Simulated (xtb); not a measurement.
**C2H3F2OSi (SMILES [CH]=C[Si](O)(F)F) at GFN2-xTB**

Wanted: a geometry optimisation of C2H3F2OSi. 

Program for the calculation: xtb 6.7.1.

8 further runs of the same task are left out: 2 that didn't finish, 6 set aside as unsound or not needed.

### 1 Starting point

The species is C2H3F2OSi (9 atoms), meant as a doublet with charge 0. SMILES: `[CH]=C[Si](O)(F)F`. The shape comes from a force field and isn't a relaxed structure. This is one conformer, not always the lowest. The run starts from this shape.

Bond lengths: C1–C2 1.367 Å, C2–Si3 1.814 Å, Si3–O4 1.618 Å, Si3–F5 1.573 Å, Si3–F6 1.635 Å, C1–H7 1.019 Å, C2–H8 1.079 Å, O4–H9 1.029 Å. Some angles: C1–C2–Si3 123.5°, C2–Si3–O4 113.8°, C2–Si3–F5 109.3°, C2–Si3–F6 108.8°, O4–Si3–F5 111.4°, O4–Si3–F6 104.5°, F5–Si3–F6 108.8°, C1–C2–H8 120.0°, Si3–C2–H8 116.5°, C2–C1–H7 178.7°.

### 2 A geometry optimisation at GFN2-xTB

The input, input.inp:

```
$chrg 0
$spin 1
$end
```

The input, mol.xyz:

```xyz
9
start
C      1.31060    -1.44610    -0.52600
C      0.40360    -0.52500    -0.96970
Si    -0.43440     0.65920     0.11980
O     -1.01030     0.00100     1.48060
F     -1.56770     1.39620    -0.68510
F      0.65460     1.76780     0.62950
H      1.98910    -2.12090    -0.17640
H      0.18570    -0.44640    -2.02330
H     -1.44280     0.66790     2.13350
```

The run is started by

```sh
$ xtb --opt --gfn2 --json -I input.inp -P 1 -- mol.xyz > out.txt 2> xtb.err
```

The log of the run:

```text
* xtb version 6.7.1
[...]
          :  # basis functions                  33          :
[...]
          :  # electrons                        35          :
[...]
          :  Hamiltonian                  GFN2-xTB          :
[...]
          :  net charge                          0          :
          :  unpaired electrons                  1          :
[...]
   *** convergence criteria satisfied after 12 iterations ***
[...]
   *** GEOMETRY OPTIMIZATION CONVERGED AFTER 19 ITERATIONS ***
[...]
   *** convergence criteria satisfied after 3 iterations ***
[...]
         ::                     SUMMARY                     ::
         :::::::::::::::::::::::::::::::::::::::::::::::::::::
         :: total energy             -21.105464577173 Eh    ::
         :: gradient norm              0.000916806909 Eh/a0 ::
         :: HOMO-LUMO gap              2.475043896713 eV    ::
         ::.................................................::
         :: SCC energy               -21.277126027315 Eh    ::
         :: -> isotropic ES            0.063654646733 Eh    ::
         :: -> anisotropic ES         -0.000793210242 Eh    ::
         :: -> anisotropic XC          0.003100283734 Eh    ::
         :: -> dispersion             -0.005354691733 Eh    ::
         :: repulsion energy           0.171661450142 Eh    ::
         :: add. restraining           0.000000000000 Eh    ::
         :: total charge               0.000000000000 e     ::
         :::::::::::::::::::::::::::::::::::::::::::::::::::::
[...]
        18        1.0000           -0.3269794              -8.8976 (HOMO)
        19                         -0.2360232              -6.4225 (LUMO)
[...]
     #   Z          covCN         q      C6AA      α(0)
     1   6 C        1.926    -0.099    33.827     9.393
     2   6 C        2.782    -0.108    30.717     9.078
     3  14 Si       3.079     0.689   152.990    26.743
     4   8 O        1.576    -0.440    21.688     6.284
     5   9 F        0.705    -0.260    11.885     4.071
     6   9 F        0.705    -0.260    11.884     4.071
     7   1 H        0.927     0.068     2.102     2.267
     8   1 H        0.925     0.077     2.009     2.217
     9   1 H        0.810     0.333     0.629     1.245
[...]
molecular dipole:
                 x           y           z       tot (Debye)
 q only:       -0.162      -0.372       0.434
   full:       -0.203      -0.323       0.572       1.748
molecular quadrupole (traceless):
[...]
          | TOTAL ENERGY              -21.105464577173 Eh   |
          | GRADIENT NORM               0.000916806909 Eh/α |
          | HOMO-LUMO GAP               2.475043896713 eV   |
           -------------------------------------------------
[...]
```

Standard error:

```text
normal termination of xtb
```

Run time: 0.11 s. Hardware: 1 thread of Intel Xeon Platinum 8559C (Emerald Rapids), shared host.

Step by step:

```tsv
step	energy from the first frame kept (eV)
0	0.0000
1	-0.3589
2	-0.4197
3	-0.4438
4	-0.4740
5	-0.4879
6	-0.5202
7	-0.5655
8	-0.5908
9	-0.5937
10	-0.6127
11	-0.6174
12	-0.6217
13	-0.6237
14	-0.6256
15	-0.6265
16	-0.6269
17	-0.6271
18	-0.6272
```

After the run. Bond lengths: C1–C2 1.292 Å, C2–Si3 1.887 Å, Si3–O4 1.601 Å, Si3–F5 1.600 Å, Si3–F6 1.602 Å, C1–H7 1.066 Å, C2–H8 1.086 Å, O4–H9 0.957 Å. Some angles: C1–C2–Si3 126.1°, C2–Si3–O4 110.5°, C2–Si3–F5 111.0°, C2–Si3–F6 113.3°, O4–Si3–F5 111.2°, O4–Si3–F6 109.9°, F5–Si3–F6 100.7°, C1–C2–H8 120.2°, Si3–C2–H8 113.7°, C2–C1–H7 137.0°.

### 3 Summary of results

Level: GFN2-xTB.

| quantity | value |
| --- | --- |
| total energy at the end | -21.10546 Eh |
| dipole moment | 1.75 D |
| HOMO energy (partly filled) | -8.90 eV |
| LUMO energy | -6.42 eV |
| dispersion energy | -14.06 kJ/mol |
| mean polarisability (D4 model) | 65.4 bohr³ |

At the final geometry: Bond lengths: C1–C2 1.292 Å, C2–Si3 1.887 Å, Si3–O4 1.601 Å, Si3–F5 1.600 Å, Si3–F6 1.602 Å, C1–H7 1.066 Å, C2–H8 1.086 Å, O4–H9 0.957 Å. Some angles: C1–C2–Si3 126.1°, C2–Si3–O4 110.5°, C2–Si3–F5 111.0°, C2–Si3–F6 113.3°, O4–Si3–F5 111.2°, O4–Si3–F6 109.9°, F5–Si3–F6 100.7°, C1–C2–H8 120.2°, Si3–C2–H8 113.7°, C2–C1–H7 137.0°. The optimisation took 19 steps and changed the energy by -0.627 eV.
